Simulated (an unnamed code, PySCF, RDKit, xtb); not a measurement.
# C2HOSe: a search for the lowest isomer, part 2 of 2

Only the formula C2HOSe is given (odd number of electrons). Aim: find the structure of lowest free energy at 298.15 K, then its properties.

xtb, the unnamed code and PySCF; isolated molecules.

## Step 13: Density, orbitals and dipole (PBE0/def2-TZVPD)

input.yaml reads:

```yaml
crystal:
  periodic: [false, false, false]
  atoms:
    - {symbol: C, position_ang: [-1.240466, 2.370664, 0.929238]}
    - {symbol: C, position_ang: [0.097754, 2.258221, 0.808200]}
    - {symbol: O, position_ang: [-2.406739, 2.476415, 0.984797]}
    - {symbol: Se, position_ang: [0.681425, 2.476047, -0.962836]}
    - {symbol: H, position_ang: [0.742047, 2.059686, 1.679633]}
basis:
  gaussian: {orbitals: def2-TZVPD}
hamiltonian: {xc: pbe0}
output: {forces: true, orbitals: {seedname: orbitals}}
magnetization: {spin_polarized: true, initial_magnetization: 1}
```

Command:

```console
$ dft run input.yaml --threads 1 --pin off --max-ram 2610MiB --events-out events.jsonl --progress --plain --runs-dir runs
```

The program printed, shortened:

```text
Warning: RAYON_NUM_THREADS=1 ignored (pool sized by the plan → 1); use --threads N
Functional definition: PBE0
  name "PBE0"
[...]
1036 factors; their error is unknown
[...]
mean field -69474.61883396 eV, -2553.1451505600 hartree, gradient 2.8e-5 eV, S^2 0.755838; 1 other end points of the search recorded, 0 dependent functions left out
[...]
reference -69474.61887420 eV, -2553.1451520387 hartree; 28, 27 occupied and 152, 153 virtual orbitals, 1036 factors
Total energy: -69474.61887420 eV, -2553.1451520387 hartree
Atom 0 at    -1.240466     2.370664     0.929238 Å, force    -1.109968     0.113674    -0.031010 eV/Å
Atom 1 at     0.097754     2.258221     0.808200 Å, force    -0.581220     0.073952    -0.109133 eV/Å
Atom 2 at    -2.406739     2.476415     0.984797 Å, force     2.372778    -0.218312    -0.092668 eV/Å
Atom 3 at     0.681425     2.476047    -0.962836 Å, force    -0.259988    -0.091987     0.756431 eV/Å
Atom 4 at     0.742047     2.059686     1.679633 Å, force    -0.421602     0.122674    -0.523620 eV/Å
Dipole moment:     0.092747    -0.056806     0.307182 e Å
```

It took 19 s on 1 thread of Arm Neoverse V1, shared host.

## Step 14: Frequencies after a tight-binding relaxation (GFN2-xTB)

start.xyz reads:

```xyz
5
c856a
C     -1.240466     2.370664     0.929238
C      0.097754     2.258221     0.808200
O     -2.406739     2.476415     0.984797
Se     0.681425     2.476047    -0.962836
H      0.742047     2.059686     1.679633
```

Command:

```console
$ xtb start.xyz --gfn 2 --ohess tight --uhf 1
```

The program printed, shortened:

```text
* xtb version 6.7.1
[...]
          :  # basis functions                  23          :
[...]
          :  # electrons                        21          :
[...]
          :  Hamiltonian                  GFN2-xTB          :
[...]
          :  net charge                          0          :
          :  unpaired electrons                  1          :
[...]
   *** convergence criteria satisfied after 12 iterations ***
[...]
   *** GEOMETRY OPTIMIZATION CONVERGED AFTER 12 ITERATIONS ***
[...]
   *** convergence criteria satisfied after 3 iterations ***
[...]
         ::                     SUMMARY                     ::
         :::::::::::::::::::::::::::::::::::::::::::::::::::::
         :: total energy             -11.968397194408 Eh    ::
         :: gradient norm              0.000060916348 Eh/a0 ::
         :: HOMO-LUMO gap              2.173643817807 eV    ::
         ::.................................................::
         :: SCC energy               -12.108881059011 Eh    ::
         :: -> isotropic ES            0.014290724065 Eh    ::
         :: -> anisotropic ES          0.000667077973 Eh    ::
         :: -> anisotropic XC          0.005735911816 Eh    ::
         :: -> dispersion             -0.002743097717 Eh    ::
         :: repulsion energy           0.140483864603 Eh    ::
         :: add. restraining           0.000000000000 Eh    ::
         :: total charge               0.000000000000 e     ::
         :::::::::::::::::::::::::::::::::::::::::::::::::::::
[...]
        11        1.0081           -0.3723942             -10.1334 (HOMO)
        12                         -0.2925143              -7.9597 (LUMO)
[...]
     #   Z          covCN         q      C6AA      α(0)
     1   6          2.067     0.261    24.989     8.075
     2   6          2.883    -0.068    29.690     8.933
     3   8          0.856    -0.179    17.729     5.645
     4  34          1.206    -0.113   231.496    26.646
     5   1          0.926     0.100     1.788     2.091
[...]
          | TOTAL ENERGY              -11.968397194408 Eh   |
          | TOTAL ENTHALPY            -11.940647654438 Eh   |
          | TOTAL FREE ENERGY         -11.974655795299 Eh   |
          | GRADIENT NORM               0.000061156690 Eh/α |
[...]
```

## Step 15: Electronic excitations (TD-CAM-B3LYP/def2-SVPD)

job.py reads:

```python
# O=C=C[Se]
from pyscf import gto, dft, tdscf

system = gto.M(
    atom='''
C     -1.240466     2.370664     0.929238
C      0.097754     2.258221     0.808200
O     -2.406739     2.476415     0.984797
Se     0.681425     2.476047    -0.962836
H      0.742047     2.059686     1.679633
''',
    max_memory=1860,
    verbose=3,
    spin=1,
    basis='def2-svpd',
)

calc0 = dft.UKS(system, xc='cam-b3lyp')
calc0 = calc0.density_fit(auxbasis='def2-universal-jkfit')
calc0.grids.level = 2
calc0.max_cycle = 100
calc0.kernel()
if not calc0.converged:
    calc0 = calc0.newton().run(calc0.mo_coeff, calc0.mo_occ)

e_final = calc0.e_tot
print('E = %.10f Eh' % e_final)

td = calc0.TDA()
td.nstates = 5
td.kernel()
td.analyze()
roots = td.e * 27.211386
osc = td.oscillator_strength()
print('state   eV      nm      f')
for i, (w, f) in enumerate(zip(roots, osc), 1):
    print('%3d %9.4f %8.1f %9.5f' % (i, w, 1239.842 / w, f))
```

Command:

```console
$ OMP_NUM_THREADS=1 python job.py
```

The program printed:

```text
WARN: HOMO -0.208131791331115 >= LUMO -0.208131791331115

converged SCF energy = -2553.19476764287  <S^2> = 0.75741285  2S+1 = 2.0073992
E = -2553.1947676429 Eh
```

Time ran out before the run finished.

## Step 16: The cation at the same geometry (PBE0/def2-TZVPD)

input.yaml, as its differences from that of step 13:

```diff
@@ -10,4 +10,3 @@
   gaussian: {orbitals: def2-TZVPD}
-hamiltonian: {xc: pbe0}
-output: {forces: true, orbitals: {seedname: orbitals}}
-magnetization: {spin_polarized: true, initial_magnetization: 1}
+hamiltonian: {xc: {name: PBE0}}
+total_charge: 1
```

Command:

```console
$ dft run input.yaml --threads 1 --pin off --max-ram 2610MiB --events-out events.jsonl --progress --plain --runs-dir runs
```

The program printed:

```text
Warning: RAYON_NUM_THREADS=1 ignored (pool sized by the plan → 1); use --threads N
[... 2 set-up lines as earlier in the session ...]
  parameter a = 0.25
  parameter kappa = 0.804
  parameter beta = 0.06672455060314922
  exchange = (1 - a)*pbe_x(kappa = kappa, mu = beta*pi^2/3) + a*exact_x
  correlation = pbe_c(beta = beta)
1036 factors; their error is unknown
mean field evaluation 1: about -69434.8450 eV, gradient 1.1e2 eV
mean field evaluation 2: about -69024.7785 eV, gradient 2.8e2 eV
mean field evaluation 4: about -69450.1896 eV, gradient 8.9e1 eV
mean field evaluation 8: about -69465.3517 eV, gradient 2.2e-1 eV
mean field evaluation 16: about -69465.6502 eV, gradient 4.2e-4 eV
mean field -69465.65019465 eV, -2552.8155591446 hartree, gradient 6.2e-5 eV, S^2 0.000000; 0 other end points of the search recorded, 0 dependent functions left out
reference -69465.65022306 eV, -2552.8155601887 hartree; 27, 27 occupied and 153, 153 virtual orbitals, 1036 factors
Total energy: -69465.65022306 eV, -2552.8155601887 hartree
```

Wall time 7.8 s (1 thread of Arm Neoverse V1, shared host).

Difference from the parent: 8.97 eV. Only this spin of the product was run; a higher spin can lie lower.

## Step 17: The anion at the same geometry (PBE0/def2-TZVPD)

input.yaml, as its differences from that of step 16:

```diff
@@ -10,3 +10,4 @@
   gaussian: {orbitals: def2-TZVPD}
-hamiltonian: {xc: {name: PBE0}}
-total_charge: 1
+total_charge: -1
+hamiltonian: {xc: pbe0}
+scf: {lower_state_search: "off"}
```

Command:

```console
$ dft run input.yaml --threads 1 --pin off --max-ram 2610MiB --events-out events.jsonl --progress --plain --runs-dir runs
```

The program printed, shortened:

```text
Warning: RAYON_NUM_THREADS=1 ignored (pool sized by the plan → 1); use --threads N
[... 2 set-up lines as earlier in the session ...]
[...]
1036 factors; their error is unknown
[...]
mean field -69476.40372072 eV, -2553.2107439388 hartree, gradient 2.3e-6 eV, S^2 0.000000; 0 other end points of the search recorded, 0 dependent functions left out
reference -69476.40376217 eV, -2553.2107454618 hartree; 28, 28 occupied and 152, 152 virtual orbitals, 1036 factors
Total energy: -69476.40376217 eV, -2553.2107454618 hartree
Checks for a lower state left out: stability, starts, cluster_reference, orbital_swaps, neighbouring_geometries, increment
```

Run time: 5.1 s. Hardware: 1 thread of Arm Neoverse V1, shared host.

Parent less the species with the added electron: 1.78 eV.

## Step 18: The quartet at the same geometry (PBE0/def2-TZVPD)

input.yaml, as its differences from that of step 17:

```diff
@@ -1 +1,3 @@
+basis:
+  gaussian: {orbitals: def2-TZVPD}
 crystal:
@@ -8,6 +10,3 @@
     - {symbol: H, position_ang: [0.742047, 2.059686, 1.679633]}
-basis:
-  gaussian: {orbitals: def2-TZVPD}
-total_charge: -1
+magnetization: {spin_polarized: true, initial_magnetization: 3}
 hamiltonian: {xc: pbe0}
-scf: {lower_state_search: "off"}
```

Command:

```console
$ dft run input.yaml --threads 1 --pin off --max-ram 2610MiB --events-out events.jsonl --progress --plain --runs-dir runs
```

The program printed, shortened:

```text
Warning: RAYON_NUM_THREADS=1 ignored (pool sized by the plan → 1); use --threads N
[... 7 set-up lines as earlier in the session ...]
1036 factors; their error is unknown
mean field evaluation 1: about -69461.8325 eV, gradient 4.3e1 eV
mean field evaluation 2: about -69393.9196 eV, gradient 1.1e2 eV
mean field evaluation 4: about -69470.3828 eV, gradient 1.4e1 eV
mean field evaluation 8: about -69471.3028 eV, gradient 3.1e-1 eV
mean field evaluation 16: about -69471.6054 eV, gradient 1.8e-3 eV
mean field -69471.60539978 eV, -2553.0344088963 hartree, gradient 7.2e-5 eV, S^2 3.760981; 1 other end points of the search recorded, 0 dependent functions left out
reference -69471.60544489 eV, -2553.0344105541 hartree; 29, 26 occupied and 151, 154 virtual orbitals, 1036 factors
Total energy: -69471.60544489 eV, -2553.0344105541 hartree
```

Run time: 18 s. Hardware: 1 thread of Arm Neoverse V1, shared host.

It lies 3.01 eV above the doublet.

## Step 19: Stability of the SCF solution (PBE0/def2-SVP)

calc.py reads:

```python
# O=C=C[Se]
from pyscf import gto, dft

system = gto.M(
    atom='''
C     -1.240466     2.370664     0.929238
C      0.097754     2.258221     0.808200
O     -2.406739     2.476415     0.984797
Se     0.681425     2.476047    -0.962836
H      0.742047     2.059686     1.679633
''',
    spin=1,
    verbose=3,
    basis='def2-svp',
    max_memory=1860,
)

mf = dft.UKS(system, xc='pbe0')
mf = mf.density_fit(auxbasis='def2-universal-jkfit')
mf.grids.level = 3
mf.max_cycle = 100
mf.kernel()
if not mf.converged:
    mf = mf.newton().run(mf.mo_coeff, mf.mo_occ)

etot = mf.e_tot
print('E = %.10f Eh' % etot)
mo_i, mo_e, stable_i, stable_e = mf.stability(internal=True, external=True, return_status=True)
print('stable: internal', stable_i, 'external', stable_e)
```

Command:

```console
$ OMP_NUM_THREADS=1 python calc.py
```

The program printed:

```text
WARN: HOMO -0.215057768717569 >= LUMO -0.215057768717569

converged SCF energy = -2552.67685057181  <S^2> = 0.75439719  2S+1 = 2.0043924
E = -2552.6768505718 Eh
<class 'pyscf.df.df_jk.DFUKS'> wavefunction is stable in the internal stability analysis
<class 'pyscf.df.df_jk.DFUKS'> wavefunction is stable in the real -> complex stability analysis
<class 'pyscf.df.df_jk.DFUKS'> wavefunction has an UHF/UKS -> GHF/GKS instability
stable: internal True external False
```

The stability test raises a flag; for an open shell a flag towards a general spinor solution can be the free rotation of the spin.

## Step 20: Summary of results

What follows sums up all 2 parts.

| quantity | value |
| --- | --- |
| lowest structure found | O=C=C[Se], doublet, Cs |
| next finalist | O=C=[C][SeH], doublet, 23.6 kcal/mol higher in G |
| share at equilibrium, among the finalists | 100.0 % |
| funnel | 44 starts, 22 minima at GFN2-xTB, 7 screening runs, 3 relaxed, 3 ranked |
| harmonic wavenumbers, lowest and highest (BLYP-D3(BJ)/def2-SVP) | 146 and 3086 cm⁻¹ |
| rotational constants, same geometry | 0.8396, 0.07425, 0.06822 cm⁻¹ |
| dipole moment (PBE0/def2-TZVPD) | 1.57 D |
| HOMO energy (highest over α and β) (PBE0/def2-TZVPD) | -6.74 eV |
| LUMO energy (lowest over α and β) (PBE0/def2-TZVPD) | -3.76 eV |
| vertical ionisation energy (to the singlet cation) | 8.97 eV |
| vertical electron affinity | 1.78 eV |
| vertical quartet less doublet | +3.01 eV |

What this shows: The lowest structure found is `O=C=C[Se]`. The margin of 23.6 kcal/mol over the next finalist is beyond the usual error of the last level; it says nothing of structures that weren't ranked. GFN2-xTB, HF/STO-3G, r2SCAN-D4/def2-SVP, BLYP-D3(BJ)/def2-SVP, HF/def2-SVP and MP2/def2-SVP already put its bonding pattern lowest among the structures in one piece. The stability test raises a flag; for an open shell a flag towards a general spinor solution can be the free rotation of the spin. The search is not exhaustive (a finite list of starts, one conformer a finalist), so a lower isomer can't be ruled out.
